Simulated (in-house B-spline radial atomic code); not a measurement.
# Rf⁴⁺: excited configurations, part 2 of 2

Wanted: excitation energies of Rf⁴⁺ as differences of total energies (ΔSCF).

Calculated with an in-house B-spline radial atomic code; scalar-relativistic (X2C) CAM-B3LYP, spin-polarised. Wanted: excitation energies of Rf⁴⁺ as differences of total energies (ΔSCF).

## Step 6: Configuration [Rn] 5f13 7f1

Settings of the run:

```ini
Z = 104
electrons = 100.0
configuration = [Rn] 5f13 7f1
hamiltonian = x2c
method = camb3lyp
spin_polarised = True
nucleus = fermi
rms_radius = 5.953235317554127
mass_number = 267
atomic_mass = 267.121787
speed_of_light = 137.035999084
exact_exchange = averaged over the configuration
```

Main fields:

```text
{
  "status": "converged",
  "scf [iteration, energy, orbital gradient]": [
    [1, -38515.2334598, 2.38],
    [2, -38522.0604308, 0.401],
    [3, -38525.4514661, 0.115],
    [4, -38525.5649337, 0.041],
    [5, -38525.5773996, 0.0149],
    [6, -38525.5791132, 0.00126],
    [7, -38525.5791255, 0.000441],
    [8, -38525.5791306, 7.65e-05],
    [9, -38525.5791308, 2.52e-06],
    [10, -38525.5791308, 5.83e-07]
  ],
  "energy [hartree]": {"total": -38525.5791308, "kinetic": 51181.8282329, "nuclear": -103045.322825, "coulomb": 13954.5622901, "exact_exchange": -122.860301234, "xc": -493.786527367},
  "orbitals [hartree, bohr; first row names the columns]": [
    ["name", "occ", "eps", "<r>"],
    ["1s up", 1.0, -5771.8295, 0.010219],
    ["1s down", 1.0, -5771.8296, 0.010219],
    ["2s up", 1.0, -1136.4652, 0.045936],
    ["2s down", 1.0, -1136.4649, 0.045936],
    ["2p up", 3.0, -907.69619, 0.044686],
    ["2p down", 3.0, -907.69585, 0.044686],
    ["3s up", 1.0, -300.10341, 0.12131],
    ["3s down", 1.0, -300.09516, 0.12131],
    ["3p up", 3.0, -237.946, 0.12785],
    ["3p down", 3.0, -237.93685, 0.12785],
    ["3d up", 5.0, -189.22108, 0.11859],
    ["3d down", 5.0, -189.21273, 0.11859],
    ["4s up", 1.0, -83.666927, 0.26125],
    ["4s down", 1.0, -83.6618, 0.26125],
    ["4p up", 3.0, -63.304459, 0.28534],
    ["4p down", 3.0, -63.300124, 0.28534],
    ["4d up", 5.0, -44.93315, 0.2968],
    ["4d down", 5.0, -44.928141, 0.29678],
    ["5s up", 1.0, -21.539757, 0.52657],
    ["5s down", 1.0, -21.515258, 0.52638],
    ["5p up", 3.0, -14.864744, 0.59644],
    ["5p down", 3.0, -14.83355, 0.59622],
    ["4f up", 7.0, -27.568143, 0.28523],
    ["4f down", 7.0, -27.558825, 0.28527],
    ["5d up", 5.0, -8.4599147, 0.68799],
    ["5d down", 5.0, -8.4210823, 0.68782],
    ["6s up", 1.0, -4.8994414, 1.1292],
    ["6s down", 1.0, -4.876739, 1.1306],
    ["6p up", 3.0, -3.1963987, 1.3797],
    ["6p down", 3.0, -3.179972, 1.3822],
    ["5f up", 7.0, -2.7334806, 0.90521],
    ["5f down", 6.0, -2.7049937, 0.90709],
    ["7f up", 1.0, -0.49559042, 6.2185]
  ],
  "sum_r [bohr^k]": {"-1": 1061.812, "1": 51.82508, "2": 83.56823},
  "energy_minus_base [hartree]": 1.86644155
}
```

Run time: 1.8 s. Hardware: 1 thread, shared host.

## Step 7: Run with [Xe] 4f13 5d10 5f14 6s2 6p6 7s1

Changes to the settings of step 6:

```diff
@@ -2,3 +2,3 @@
 electrons = 100.0
-configuration = [Rn] 5f13 7f1
+configuration = [Xe] 4f13 5d10 5f14 6s2 6p6 7s1
 hamiltonian = x2c
```

Main fields:

```text
{
  "status": "converged",
  "scf [iteration, energy, orbital gradient]": [
    [1, -38489.7791765, 2.38],
    [2, -38495.5558881, 0.521],
    [3, -38501.473679, 0.116],
    [4, -38501.5901937, 0.0419],
    [5, -38501.6043919, 0.0137],
    [6, -38501.6060611, 0.00113],
    [7, -38501.6060722, 0.000463],
    [8, -38501.6060771, 0.000111],
    [9, -38501.6060774, 7.54e-06],
    [10, -38501.6060774, 5.2e-07]
  ],
  "energy [hartree]": {"total": -38501.6060774, "kinetic": 51162.6346046, "nuclear": -102958.282159, "coulomb": 13909.1001562, "exact_exchange": -122.402378371, "xc": -492.656301298},
  "orbitals [hartree, bohr; first row names the columns]": [
    ["name", "occ", "eps", "<r>"],
    ["1s up", 1.0, -5772.6989, 0.010219],
    ["1s down", 1.0, -5772.6972, 0.010219],
    ["2s up", 1.0, -1137.4091, 0.045938],
    ["2s down", 1.0, -1137.4056, 0.045938],
    ["2p up", 3.0, -908.63764, 0.044688],
    ["2p down", 3.0, -908.63439, 0.044687],
    ["3s up", 1.0, -301.14578, 0.12131],
    ["3s down", 1.0, -301.08564, 0.12129],
    ["3p up", 3.0, -238.98509, 0.12784],
    ["3p down", 3.0, -238.91626, 0.12782],
    ["3d up", 5.0, -190.25819, 0.11859],
    ["3d down", 5.0, -190.19518, 0.11856],
    ["4s up", 1.0, -84.444841, 0.26068],
    ["4s down", 1.0, -84.348705, 0.26071],
    ["4p up", 3.0, -64.002233, 0.28443],
    ["4p down", 3.0, -63.911669, 0.2845],
    ["4d up", 5.0, -45.595969, 0.29538],
    ["4d down", 5.0, -45.499096, 0.2955],
    ["5s up", 1.0, -21.640295, 0.523],
    ["5s down", 1.0, -21.613098, 0.52329],
    ["5p up", 3.0, -14.87583, 0.59169],
    ["5p down", 3.0, -14.856641, 0.59198],
    ["4f up", 7.0, -28.296558, 0.28296],
    ["4f down", 6.0, -28.206398, 0.28349],
    ["5d up", 5.0, -8.3986821, 0.68054],
    ["5d down", 5.0, -8.3836734, 0.68099],
    ["5f up", 7.0, -2.5953151, 0.88771],
    ["5f down", 7.0, -2.5832281, 0.88847],
    ["6s up", 1.0, -4.7133964, 1.1238],
    ["6s down", 1.0, -4.7026767, 1.125],
    ["6p up", 3.0, -3.0064351, 1.3836],
    ["6p down", 3.0, -2.9953252, 1.3789],
    ["7s up", 1.0, -1.5124071, 2.5236]
  ],
  "sum_r [bohr^k]": {"-1": 1060.984, "1": 48.338, "2": 47.23776},
  "energy_minus_base [hartree]": 25.839495
}
```

It took 1.7 s on 1 thread, shared host.

## Step 8: Run with [Xe] 4f14 5d9 5f14 6s2 6p6 7s1

Changes to the settings of step 7:

```diff
@@ -2,3 +2,3 @@
 electrons = 100.0
-configuration = [Xe] 4f13 5d10 5f14 6s2 6p6 7s1
+configuration = [Xe] 4f14 5d9 5f14 6s2 6p6 7s1
 hamiltonian = x2c
```

Main fields:

```text
{
  "status": "converged",
  "scf [iteration, energy, orbital gradient]": [
    [1, -38509.7526378, 2.38],
    [2, -38516.4291916, 0.446],
    [3, -38520.7942764, 0.121],
    [4, -38520.921602, 0.0428],
    [5, -38520.9357739, 0.0149],
    [6, -38520.9376847, 0.0012],
    [7, -38520.9376979, 0.000466],
    [8, -38520.9377036, 0.000106],
    [9, -38520.9377039, 7.6e-06],
    [10, -38520.9377039, 5.26e-07]
  ],
  "energy [hartree]": {"total": -38520.9377039, "kinetic": 51177.6146642, "nuclear": -103046.886259, "coulomb": 13964.8289423, "exact_exchange": -122.792682139, "xc": -493.702368851},
  "orbitals [hartree, bohr; first row names the columns]": [
    ["name", "occ", "eps", "<r>"],
    ["1s up", 1.0, -5771.8278, 0.010219],
    ["1s down", 1.0, -5771.8258, 0.010219],
    ["2s up", 1.0, -1136.4604, 0.045935],
    ["2s down", 1.0, -1136.4465, 0.045935],
    ["2p up", 3.0, -907.69193, 0.044685],
    ["2p down", 3.0, -907.67889, 0.044684],
    ["3s up", 1.0, -300.03371, 0.1213],
    ["3s down", 1.0, -300.0264, 0.1213],
    ["3p up", 3.0, -237.87455, 0.12784],
    ["3p down", 3.0, -237.867, 0.12784],
    ["3d up", 5.0, -189.157, 0.11858],
    ["3d down", 5.0, -189.14493, 0.11858],
    ["4s up", 1.0, -83.58831, 0.26123],
    ["4s down", 1.0, -83.573364, 0.26124],
    ["4p up", 3.0, -63.223953, 0.28531],
    ["4p down", 3.0, -63.210777, 0.28531],
    ["4d up", 5.0, -44.852541, 0.29675],
    ["4d down", 5.0, -44.835931, 0.2968],
    ["5s up", 1.0, -21.434318, 0.52611],
    ["5s down", 1.0, -21.3791, 0.52589],
    ["5p up", 3.0, -14.745891, 0.59559],
    ["5p down", 3.0, -14.678986, 0.59552],
    ["4f up", 7.0, -27.481979, 0.28518],
    ["4f down", 7.0, -27.468256, 0.28513],
    ["5d up", 5.0, -8.3244103, 0.68606],
    ["5d down", 4.0, -8.2758998, 0.68654],
    ["5f up", 7.0, -2.5704685, 0.89915],
    ["5f down", 7.0, -2.5286848, 0.90353],
    ["6s up", 1.0, -4.7128862, 1.1263],
    ["6s down", 1.0, -4.6914634, 1.129],
    ["6p up", 3.0, -3.0063723, 1.3861],
    ["6p down", 3.0, -2.9904848, 1.3831],
    ["7s up", 1.0, -1.5111655, 2.5265]
  ],
  "sum_r [bohr^k]": {"-1": 1061.831, "1": 48.28006, "2": 47.42837},
  "energy_minus_base [hartree]": 6.50786841
}
```

It took 1.7 s on 1 thread, shared host.

## Step 9: The excitation energies

What follows sums up all 2 parts.

| net move | configuration | 2|M_S|+1 | energy above the reference (eV) | largest <r> (bohr) |
| --- | --- | --- | --- | --- |
| 5f → 7p | [Rn] 5f13 7p1 | 3 | 32.234 | 3.11 |
| 5f → 7f | [Rn] 5f13 7f1 | 3 | 50.788 | 6.22 |
| 5d → 7s | [Xe] 4f14 5d9 5f14 6s2 6p6 7s1 | 3 | 177.09 | 2.53 |
| 5d → 6f | [Xe] 4f14 5d9 5f14 6s2 6p6 6f1 | 3 | 198.21 | 3.52 |
| 4f → 6d | [Xe] 4f13 5d10 5f14 6s2 6p6 6d1 | 3 | 702.15 | 1.97 |
| 4f → 7s | [Xe] 4f13 5d10 5f14 6s2 6p6 7s1 | 3 | 703.13 | 2.52 |

**Reading.** At the bottom stands 5f → 7p (32.234 eV), at the top 4f → 7s (703.13 eV). 4 of them lie more than 60 % above minus the reference's highest level (60.110 eV), in the range where a state can decay by emitting an electron. The reference has 2|M_S|+1 = 1; 6 of the configurations differ from it in spin. These are spherical averages at the typed spins, not spectroscopic levels.
